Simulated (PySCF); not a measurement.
# NbI6 (-3): ligand-field states

What do calculations give for the ligand-field states of NbI6 (-3)?

Computed with PySCF 2.14.0 and routines of our own; the level stands in each step. Atoms count from 0.

## 1. The system as given

7 atoms, charge -3, states of the metal's open shell are computed; geometry from: model geometry, bond lengths from ionic radii.

## 2. Ligand-field states: state-averaged CASSCF in water

The job: settings as JSON, then the geometry in Å.

```
{"job": {"kind": "lf", "basis": {"metal": "x2c-TZVPall", "ligand": "x2c-SVPall"}, "nevpt": true, "solvent": "water"}, "charge": -3, "metal": "Nb", "open_shell": "d2"}
Nb     0.000000     0.000000     0.000000
I      1.965757    -1.134930     1.605034
I      0.000000     2.269860     1.605034
I     -1.965757    -1.134930     1.605034
I      1.965757     1.134930    -1.605034
I     -1.965757     1.134930    -1.605034
I     -0.000000    -2.269860    -1.605034
```

Method: state-averaged CASSCF of the metal d shell, SC-NEVPT2 on the averaged canonical orbitals, state-interaction spin-orbit coupling.

On the command line:

```bash
> OMP_NUM_THREADS=1 python lf_run.py task.json out
```

One launch serves the whole session: the jobs run in the order shown.

Log:

```text
basis functions 279, electrons 362, active (2e, 5o)
stage 1: DIIS on the effective Fock matrix, level shift 0.30
cycle   1  E = -46489.7343201089  dE = -4.649e+04  max|g| = 6.138e-01
cycle   2  E = -46490.0916832773  dE = -3.574e-01  max|g| = 6.616e-01
cycle   3  E = -46490.2814648387  dE = -1.898e-01  max|g| = 3.388e-01
cycle   4  E = -46490.4046985618  dE = -1.232e-01  max|g| = 1.674e-01
cycle   5  E = -46490.4412240644  dE = -3.653e-02  max|g| = 3.623e-02
cycle   6  E = -46490.4450475878  dE = -3.824e-03  max|g| = 1.407e-02
cycle   7  E = -46490.4459219259  dE = -8.743e-04  max|g| = 7.437e-03
cycle   8  E = -46490.4460738876  dE = -1.520e-04  max|g| = 4.256e-03
cycle   9  E = -46490.4460967238  dE = -2.284e-05  max|g| = 2.560e-03
cycle  10  E = -46490.4461056683  dE = -8.944e-06  max|g| = 1.403e-03
cycle  11  E = -46490.4461081057  dE = -2.437e-06  max|g| = 7.633e-04
cycle  12  E = -46490.4461089791  dE = -8.733e-07  max|g| = 4.046e-04
cycle  13  E = -46490.4461092321  dE = -2.531e-07  max|g| = 2.177e-04
cycle  14  E = -46490.4461093070  dE = -7.483e-08  max|g| = 1.382e-04
cycle  15  E = -46490.4461093316  dE = -2.469e-08  max|g| = 9.314e-05
cycle  16  E = -46490.4461093414  dE = -9.772e-09  max|g| = 6.249e-05
cycle  17  E = -46490.4461093451  dE = -3.689e-09  max|g| = 4.201e-05
cycle  18  E = -46490.4461093467  dE = -1.608e-09  max|g| = 2.746e-05
cycle  19  E = -46490.4461093473  dE = -5.602e-10  max|g| = 1.934e-05
cycle  20  E = -46490.4461093475  dE = -2.328e-10  max|g| = 1.372e-05
cycle  21  E = -46490.4461093476  dE = -1.019e-10  max|g| = 9.368e-06
converged average energy = -46490.4461093476

 mult deg   label        CASSCF/cm-1   NEVPT2/cm-1
   3   2   3F                  0.3           0.3
   3   1   3F                  4.3           4.9
   1   2   1D               8619.7        6997.8
   1   1   1D               8624.0        7001.8
   1   1   1G               8770.9        7194.2
   1   1   1G               8774.3        7197.3
   1   1   1A1g            19614.6       16143.0
   3   3   3T2g            17138.3       19700.7
   3   1   3P              24259.4       24538.1
   3   1   3P              24254.3       24542.8
   3   1   3P              24256.4       24544.6
   1   3   1T2g            25782.6       26459.1
   1   1   1G              27951.1       28301.4
   1   2   1G              27946.9       28303.7
   3   1   3A2g            35674.6       40126.0
   1   2   1Eg             44180.3       46715.0
   1   1   1A1g            54300.4       53448.8

spin-orbit levels / cm-1
      0.00  x1  3F 0.89 3F 0.11
      1.99  x1  3F 0.50 3F 0.49
      8.90  x1  3F 0.99
     11.01  x1  3F 0.51 3F 0.49
     11.52  x1  3F 0.56 3F 0.44
    721.19  x1  3F 1.00
    723.27  x1  3F 0.50 3F 0.50
    723.54  x1  3F 0.50 3F 0.50
   1023.22  x1  3F 0.66 3F 0.33
   7396.13  x1  1D 1.00
   7396.80  x1  1D 1.00
   7400.47  x1  1D 1.00
   7605.00  x1  1G 1.00
   7608.03  x1  1G 1.00
  16556.13  x1  1A1g 1.00
  19764.44  x1  3T2g 1.00
  19912.24  x1  3T2g 1.00
  19912.33  x1  3T2g 1.00
  19913.05  x1  3T2g 1.00
  20211.11  x1  3T2g 0.99
  20211.84  x1  3T2g 0.99
  20215.14  x1  3T2g 1.00
  20215.19  x1  3T2g 1.00
  20216.12  x1  3T2g 1.00
  24566.05  x1  3P 0.34 3P 0.33 3P 0.33
  24741.46  x1  3P 0.50 3P 0.49
  24742.45  x1  3P 0.51 3P 0.49
  24744.85  x1  3P 0.50 3P 0.49
  25030.89  x1  3P 0.48 3P 0.47 1T2g 0.05
  25031.70  x1  3P 0.48 3P 0.47 1T2g 0.05
```

Run time: 5 min. Hardware: 1 thread of Arm Neoverse N1, shared host; peak memory 0.67 GiB.

Warnings kept with the result: strongly covalent, metal-shell active space is small for this complex.

Key values:

| quantity | value |
| --- | --- |
| spin-orbit constant ζ | 316 cm⁻¹ |

Powder susceptibility:

| T (K) | χT (cm³ K/mol) | μ(eff) |
| --- | --- | --- |
| 2 | 0.043 | 0.59 |
| 5 | 0.098 | 0.88 |
| 10 | 0.136 | 1.04 |
| 20 | 0.161 | 1.13 |
| 30 | 0.175 | 1.18 |
| 50 | 0.201 | 1.27 |
| 75 | 0.230 | 1.36 |
| 100 | 0.260 | 1.44 |
| 150 | 0.319 | 1.60 |
| 200 | 0.377 | 1.74 |
| 250 | 0.435 | 1.86 |
| 300 | 0.491 | 1.98 |

## 3. Ligand-field states: state-averaged CASSCF (polar angle and twist at [50, 60]°) in water

The job: settings as JSON, then the geometry in Å.

```
{"job": {"kind": "lf", "basis": {"metal": "x2c-TZVPall", "ligand": "x2c-SVPall"}, "nevpt": true, "solvent": "water", "reuse": true}, "charge": -3, "metal": "Nb", "open_shell": "d2"}
Nb     0.000000     0.000000     0.000000
I      1.844291    -1.064802     1.786950
I      0.000000     2.129604     1.786950
I     -1.844291    -1.064802     1.786950
I      1.844291     1.064802    -1.786950
I     -1.844291     1.064802    -1.786950
I     -0.000000    -2.129604    -1.786950
```

Method: state-averaged CASSCF of the metal d shell, SC-NEVPT2 on the averaged canonical orbitals, state-interaction spin-orbit coupling.

Log:

```text
basis functions 279, electrons 362, active (2e, 5o)
start from the orbitals of the previous structure
stage 1: DIIS on the effective Fock matrix, level shift 0.30
cycle   1  E = -46488.1572881756  dE = -4.649e+04  max|g| = 5.678e+00
cycle   2  E = -46490.2044932028  dE = -2.047e+00  max|g| = 4.343e-01
cycle   3  E = -46490.3851412578  dE = -1.806e-01  max|g| = 1.525e-01
cycle   4  E = -46490.4149020565  dE = -2.976e-02  max|g| = 5.412e-02
cycle   5  E = -46490.4243453636  dE = -9.443e-03  max|g| = 3.195e-02
cycle   6  E = -46490.4265243610  dE = -2.179e-03  max|g| = 1.872e-02
cycle   7  E = -46490.4272492874  dE = -7.249e-04  max|g| = 1.235e-02
cycle   8  E = -46490.4275554514  dE = -3.062e-04  max|g| = 7.506e-03
cycle   9  E = -46490.4276753841  dE = -1.199e-04  max|g| = 4.547e-03
cycle  10  E = -46490.4277187195  dE = -4.334e-05  max|g| = 2.646e-03
...
cycle  33  E = -46490.4277434860  dE = -1.651e-08  max|g| = 1.088e-04
cycle  34  E = -46490.4277434902  dE = -4.198e-09  max|g| = 1.079e-04
cycle  35  E = -46490.4277434942  dE = -4.024e-09  max|g| = 9.084e-05
cycle  36  E = -46490.4277434974  dE = -3.231e-09  max|g| = 6.918e-05
cycle  37  E = -46490.4277434983  dE = -9.386e-10  max|g| = 6.563e-05
cycle  38  E = -46490.4277434985  dE = -1.310e-10  max|g| = 6.457e-05
cycle  39  E = -46490.4277434989  dE = -4.147e-10  max|g| = 6.437e-05
cycle  40  E = -46490.4277434994  dE = -5.239e-10  max|g| = 6.592e-05
stage 2: quasi-Newton rotations from the point of smallest gradient
cycle  42  E = -46490.4277435033  dE = -4.409e-09  max|g| = 2.166e-05
cycle  43  E = -46490.4277435040  dE = -6.985e-10  max|g| = 8.097e-06
converged average energy = -46490.4277435040

 mult deg   label        CASSCF/cm-1   NEVPT2/cm-1
   3   1   3F                  0.0           0.0
   3   1   3F                  5.9           7.4
   3   1   3A2g              553.6         534.1
   1   1   1A1g             8154.4        6585.1
   1   1   1G               8854.1        7354.0
   1   1   1G               8859.0        7360.0
   1   2   1Eg              9200.5        7471.8
   1   1   1A1g            19804.1       16310.9
   3   1   3A1g            17328.4       20045.1
   3   2   3Eg             17542.5       20130.5
   3   1   3A2g            23839.3       24473.2
   3   1   3P              24859.2       25111.8
   3   1   3P              24868.8       25122.2
   1   2   1Eg             25922.6       26705.3
   1   1   1A1g            26262.5       27016.1
   1   1   1A2g            28163.5       28641.3
   1   1   1G              28333.4       28689.3
   1   1   1G              28344.4       28700.7
   3   1   3A2g            36322.1       40807.8
   1   2   1Eg             44718.4       47337.8
   1   1   1A1g            54748.2       53991.2

spin-orbit levels / cm-1
      0.00  x1  3F 0.51 3F 0.49
      0.09  x1  3F 0.50 3F 0.49
    229.64  x1  3F 0.81 3A2g 0.18
    235.57  x1  3F 0.81 3A2g 0.19
    388.48  x1  3A2g 0.43 3F 0.29 3F 0.28
    798.26  x1  3F 0.50 3F 0.50
   1085.04  x1  3A2g 0.81 3F 0.19
   1086.36  x1  3A2g 0.81 3F 0.19
   1274.19  x1  3A2g 0.57 3F 0.22 3F 0.21
   7021.89  x1  1A1g 0.99
   7785.03  x1  1G 0.99
   7790.58  x1  1G 0.99
   7904.80  x1  1Eg 0.99
   7906.58  x1  1Eg 0.99
  16753.13  x1  1A1g 1.00
  20199.29  x1  3Eg 0.63 3A1g 0.37
  20334.65  x1  3A1g 0.68 3Eg 0.32
  20334.86  x1  3A1g 0.68 3Eg 0.32
  20341.24  x1  3Eg 1.00
  20582.16  x1  3A1g 0.63 3Eg 0.37
  20606.40  x1  3Eg 0.68 3A1g 0.32
  20607.31  x1  3Eg 0.68 3A1g 0.31
  20715.63  x2  3Eg 1.00
  24768.43  x1  3A2g 0.86 3P 0.07 3P 0.07
  24863.07  x1  3A2g 0.92 3P 0.07
  24863.42  x1  3A2g 0.92 3P 0.07
  25336.91  x1  3P 0.51 3P 0.48
  25401.08  x1  3P 0.44 3P 0.41 3A2g 0.12
  25523.42  x1  3P 0.83 3P 0.06 3A2g 0.05
  25530.50  x1  3P 0.84 3P 0.06 3A2g 0.05
```

It took 8.4 min on 1 thread of Arm Neoverse N1, shared host; peak memory 0.72 GiB.

Warnings kept with the result: strongly covalent, metal-shell active space is small for this complex; spin Hamiltonian not valid, low-lying orbital states.

From this job:

| quantity | value |
| --- | --- |
| spin-orbit constant ζ | 317 cm⁻¹ |

Powder susceptibility:

| T (K) | χT (cm³ K/mol) | μ(eff) |
| --- | --- | --- |
| 2 | 0.070 | 0.75 |
| 20 | 0.104 | 0.91 |
| 100 | 0.247 | 1.41 |
| 300 | 0.502 | 2.00 |

## 4. Ligand-field states: state-averaged CASSCF (polar angle and twist at [59, 60]°) in water

The job: settings as JSON, then the geometry in Å.

```
{"job": {"kind": "lf", "basis": {"metal": "x2c-TZVPall", "ligand": "x2c-SVPall"}, "nevpt": true, "solvent": "water", "reuse": true}, "charge": -3, "metal": "Nb", "open_shell": "d2"}
Nb     0.000000     0.000000     0.000000
I      2.063674    -1.191463     1.431806
I      0.000000     2.382925     1.431806
I     -2.063674    -1.191463     1.431806
I      2.063674     1.191463    -1.431806
I     -2.063674     1.191463    -1.431806
I     -0.000000    -2.382925    -1.431806
```

With the program's defaults for keys left out, this is: state-averaged CASSCF of the metal d shell, SC-NEVPT2 on the averaged canonical orbitals, state-interaction spin-orbit coupling.

Log:

```text
basis functions 279, electrons 362, active (2e, 5o)
start from the orbitals of the previous structure
stage 1: DIIS on the effective Fock matrix, level shift 0.30
cycle   1  E = -46484.6559633403  dE = -4.648e+04  max|g| = 1.167e+01
cycle   2  E = -46489.8238459637  dE = -5.168e+00  max|g| = 5.669e-01
cycle   3  E = -46490.3074834388  dE = -4.836e-01  max|g| = 2.372e-01
cycle   4  E = -46490.3832444923  dE = -7.576e-02  max|g| = 1.209e-01
cycle   5  E = -46490.4170571934  dE = -3.381e-02  max|g| = 6.067e-02
cycle   6  E = -46490.4280334129  dE = -1.098e-02  max|g| = 3.976e-02
cycle   7  E = -46490.4305875886  dE = -2.554e-03  max|g| = 2.583e-02
cycle   8  E = -46490.4316714229  dE = -1.084e-03  max|g| = 1.590e-02
cycle   9  E = -46490.4320899640  dE = -4.185e-04  max|g| = 9.564e-03
cycle  10  E = -46490.4322448093  dE = -1.548e-04  max|g| = 5.522e-03
cycle  11  E = -46490.4323102198  dE = -6.541e-05  max|g| = 3.902e-03
cycle  12  E = -46490.4323359249  dE = -2.571e-05  max|g| = 2.795e-03
cycle  13  E = -46490.4323469435  dE = -1.102e-05  max|g| = 2.324e-03
cycle  14  E = -46490.4323524590  dE = -5.515e-06  max|g| = 1.986e-03
cycle  15  E = -46490.4323555132  dE = -3.054e-06  max|g| = 1.678e-03
cycle  16  E = -46490.4323567922  dE = -1.279e-06  max|g| = 1.500e-03
cycle  17  E = -46490.4323576023  dE = -8.101e-07  max|g| = 1.348e-03
cycle  18  E = -46490.4323581233  dE = -5.210e-07  max|g| = 1.230e-03
cycle  19  E = -46490.4323585378  dE = -4.145e-07  max|g| = 1.122e-03
cycle  20  E = -46490.4323589823  dE = -4.445e-07  max|g| = 9.832e-04
cycle  21  E = -46490.4323593763  dE = -3.940e-07  max|g| = 8.315e-04
cycle  22  E = -46490.4323594134  dE = -3.707e-08  max|g| = 8.315e-04
cycle  23  E = -46490.4323594279  dE = -1.455e-08  max|g| = 8.278e-04
cycle  24  E = -46490.4323593619  dE =  6.599e-08  max|g| = 8.608e-04
cycle  25  E = -46490.4323592940  dE =  6.794e-08  max|g| = 8.905e-04
cycle  26  E = -46490.4323592170  dE =  7.697e-08  max|g| = 9.230e-04
cycle  27  E = -46490.4323591384  dE =  7.863e-08  max|g| = 9.544e-04
cycle  28  E = -46490.4323590138  dE =  1.246e-07  max|g| = 1.003e-03
stage 2: quasi-Newton rotations from the point of smallest gradient
cycle  30  E = -46490.4323602405  dE = -8.126e-07  max|g| = 2.737e-04
cycle  31  E = -46490.4323603546  dE = -1.140e-07  max|g| = 1.194e-04
cycle  32  E = -46490.4323603756  dE = -2.098e-08  max|g| = 3.712e-05
cycle  33  E = -46490.4323603798  dE = -4.198e-09  max|g| = 9.352e-06
converged average energy = -46490.4323603798

 mult deg   label        CASSCF/cm-1   NEVPT2/cm-1
   3   1   3A2g                0.0           0.0
   3   1   3F                470.4         376.7
   3   1   3F                473.5         380.2
   1   2   1Eg              8616.2        7015.9
   1   2   1Eg              9151.8        7475.9
   1   1   1A1g             9371.9        7616.3
   1   1   1A1g            19925.2       16388.7
   3   2   3Eg             17478.0       20058.4
   3   1   3A1g            17720.9       20221.6
   3   2   3Eg             24371.0       24728.5
   3   1   3A2g            25088.6       25321.5
   1   1   1A1g            26098.0       26771.3
   1   2   1Eg             26147.9       26840.3
   1   2   1Eg             28336.2       28679.2
   1   1   1A2g            28455.4       28778.2
   3   1   3A2g            36390.1       40770.0
   1   2   1Eg             44774.4       47307.0
   1   1   1A1g            54809.2       53966.4

spin-orbit levels / cm-1
      0.00  x1  3A2g 0.77 3F 0.12 3F 0.11
     47.41  x1  3A2g 0.72 3F 0.27
     48.35  x1  3A2g 0.72 3F 0.27
    350.20  x2  3F 0.50 3F 0.50
    894.80  x1  3F 0.72 3A2g 0.27
    897.31  x1  3F 0.73 3A2g 0.27
    968.72  x1  3F 0.50 3F 0.50
   1202.71  x1  3F 0.38 3F 0.38 3A2g 0.23
   7335.58  x1  1Eg 1.00
   7337.32  x1  1Eg 1.00
   7806.08  x1  1Eg 1.00
   7807.53  x1  1Eg 1.00
   7931.50  x1  1A1g 1.00
  16721.30  x1  1A1g 1.00
  20097.10  x1  3Eg 0.75 3A1g 0.25
  20229.71  x1  3Eg 0.99
  20231.64  x1  3Eg 0.72 3A1g 0.28
  20231.76  x1  3Eg 0.72 3A1g 0.27
  20439.04  x1  3Eg 0.99
  20439.10  x1  3Eg 0.99
  20619.38  x1  3A1g 0.72 3Eg 0.28
  20619.54  x1  3A1g 0.72 3Eg 0.28
  20643.19  x1  3A1g 0.74 3Eg 0.25
  24776.97  x1  3Eg 0.92 3A2g 0.07
  24856.82  x1  3Eg 0.99
  24994.27  x1  3Eg 0.91 3A2g 0.08
  24994.51  x1  3Eg 0.91 3A2g 0.08
  25171.27  x1  3Eg 0.95 1Eg 0.03
  25171.66  x1  3Eg 0.95 1Eg 0.03
  25622.03  x1  3A2g 0.88 1A1g 0.06 3Eg 0.06
```

It took 6.3 min on 1 thread of Arm Neoverse N1, shared host; peak memory 0.72 GiB.

Warnings kept with the result: strongly covalent, metal-shell active space is small for this complex.

Key values:

| quantity | value |
| --- | --- |
| spin-orbit constant ζ | 317 cm⁻¹ |

Powder susceptibility:

| T (K) | χT (cm³ K/mol) | μ(eff) |
| --- | --- | --- |
| 2 | 0.015 | 0.34 |
| 20 | 0.146 | 1.08 |
| 100 | 0.327 | 1.62 |
| 300 | 0.513 | 2.03 |

## 5. Ligand-field states: state-averaged CASSCF (polar angle and twist at [54.7356, 45]°) in water

The job: settings as JSON, then the geometry in Å.

```
{"job": {"kind": "lf", "basis": {"metal": "x2c-TZVPall", "ligand": "x2c-SVPall"}, "nevpt": true, "solvent": "water", "reuse": true}, "charge": -3, "metal": "Nb", "open_shell": "d2"}
Nb     0.000000     0.000000     0.000000
I      2.097077    -0.868638     1.605034
I     -0.296276     2.250441     1.605034
I     -1.800801    -1.381803     1.605034
I      2.097077     0.868638    -1.605034
I     -1.800801     1.381803    -1.605034
I     -0.296276    -2.250441    -1.605034
```

Level: state-averaged CASSCF of the metal d shell, SC-NEVPT2 on the averaged canonical orbitals, state-interaction spin-orbit coupling.

Log:

```text
basis functions 279, electrons 362, active (2e, 5o)
start from the orbitals of the previous structure
stage 1: DIIS on the effective Fock matrix, level shift 0.30
cycle   1  E = -46485.7851399683  dE = -4.649e+04  max|g| = 6.091e+00
cycle   2  E = -46489.9430669738  dE = -4.158e+00  max|g| = 5.307e-01
cycle   3  E = -46490.3397917495  dE = -3.967e-01  max|g| = 1.757e-01
cycle   4  E = -46490.4089454718  dE = -6.915e-02  max|g| = 6.403e-02
cycle   5  E = -46490.4282284343  dE = -1.928e-02  max|g| = 4.067e-02
cycle   6  E = -46490.4329549949  dE = -4.727e-03  max|g| = 2.389e-02
cycle   7  E = -46490.4347453549  dE = -1.790e-03  max|g| = 1.440e-02
cycle   8  E = -46490.4353255373  dE = -5.802e-04  max|g| = 7.999e-03
cycle   9  E = -46490.4355389188  dE = -2.134e-04  max|g| = 4.689e-03
cycle  10  E = -46490.4356169492  dE = -7.803e-05  max|g| = 3.132e-03
...
cycle  33  E = -46490.4356672383  dE = -3.805e-09  max|g| = 9.838e-05
cycle  34  E = -46490.4356672428  dE = -4.446e-09  max|g| = 8.368e-05
cycle  35  E = -46490.4356672464  dE = -3.602e-09  max|g| = 6.920e-05
cycle  36  E = -46490.4356672483  dE = -1.935e-09  max|g| = 6.074e-05
cycle  37  E = -46490.4356672496  dE = -1.266e-09  max|g| = 5.279e-05
cycle  38  E = -46490.4356672505  dE = -8.877e-10  max|g| = 4.641e-05
cycle  39  E = -46490.4356672512  dE = -7.858e-10  max|g| = 4.078e-05
cycle  40  E = -46490.4356672517  dE = -4.511e-10  max|g| = 3.729e-05
stage 2: quasi-Newton rotations from the point of smallest gradient
cycle  42  E = -46490.4356672536  dE = -1.943e-09  max|g| = 1.113e-05
cycle  43  E = -46490.4356672540  dE = -3.129e-10  max|g| = 6.907e-06
converged average energy = -46490.4356672540

 mult deg   label        CASSCF/cm-1   NEVPT2/cm-1
   3   2   3E                  0.0           0.0
   3   1   3A2               736.0         801.2
   1   1   1A1              8459.6        6782.5
   1   2   1E               8722.1        7108.1
   1   2   1E               9223.0        7716.5
   1   1   1A1             19654.0       16266.5
   3   2   3E              16701.8       19202.5
   3   1   3A1             16924.6       19478.4
   3   1   3A2             23723.3       24042.1
   3   1   3P              23880.4       24088.1
   3   1   3P              23882.8       24091.3
   1   2   1E              25288.4       25888.1
   1   1   1A1             25632.8       26270.8
   1   1   1G              27460.9       27766.7
   1   1   1G              27463.3       27769.7
   1   1   1A2             27710.7       28034.7
   3   1   3A2             34669.2       39027.6
   1   2   1E              43127.6       45567.1
   1   1   1A1             53270.9       52276.0

spin-orbit levels / cm-1
      0.00  x1  3E 1.00
      0.03  x1  3E 1.00
    213.89  x1  3E 0.88 3A2 0.12
    213.93  x1  3E 0.88 3A2 0.12
    376.02  x1  3E 0.73 3A2 0.27
    688.94  x1  3E 1.00
   1269.18  x2  3A2 0.88 3E 0.12
   1406.22  x1  3A2 0.73 3E 0.27
   7160.00  x1  1A1 0.99
   7489.79  x1  1E 1.00
   7490.88  x1  1E 1.00
   8095.67  x1  1E 1.00
   8096.74  x1  1E 1.00
  16653.96  x1  1A1 1.00
  19322.48  x1  3E 0.86 3A1 0.14
  19405.82  x1  3E 1.00
  19484.85  x1  3E 0.84 3A1 0.15
  19485.43  x1  3E 0.84 3A1 0.16
  19691.10  x2  3E 0.99
  19881.29  x1  3A1 0.84 3E 0.15
  19881.46  x1  3A1 0.84 3E 0.15
  19908.65  x1  3A1 0.85 3E 0.14
  24089.45  x1  3A2 0.37 3P 0.32 3P 0.31
  24252.66  x1  3A2 0.55 3P 0.44
  24254.03  x1  3A2 0.56 3P 0.44
  24272.98  x1  3P 0.50 3P 0.49
  24536.86  x1  3A2 0.60 3P 0.21 3P 0.15
  24547.74  x1  3P 0.47 3P 0.28 3A2 0.19
  24548.14  x1  3P 0.51 3P 0.25 3A2 0.19
  24649.67  x1  3P 0.52 3A2 0.24 3P 0.23
```

Run time: 8 min. Hardware: 1 thread of Arm Neoverse N1, shared host; peak memory 0.72 GiB.

Warnings kept with the result: strongly covalent, metal-shell active space is small for this complex.

Key values:

| quantity | value |
| --- | --- |
| spin-orbit constant ζ | 314 cm⁻¹ |

Powder susceptibility:

| T (K) | χT (cm³ K/mol) | μ(eff) |
| --- | --- | --- |
| 2 | 0.095 | 0.87 |
| 20 | 0.134 | 1.03 |
| 100 | 0.298 | 1.54 |
| 300 | 0.558 | 2.11 |

[end of part 1 of 2]
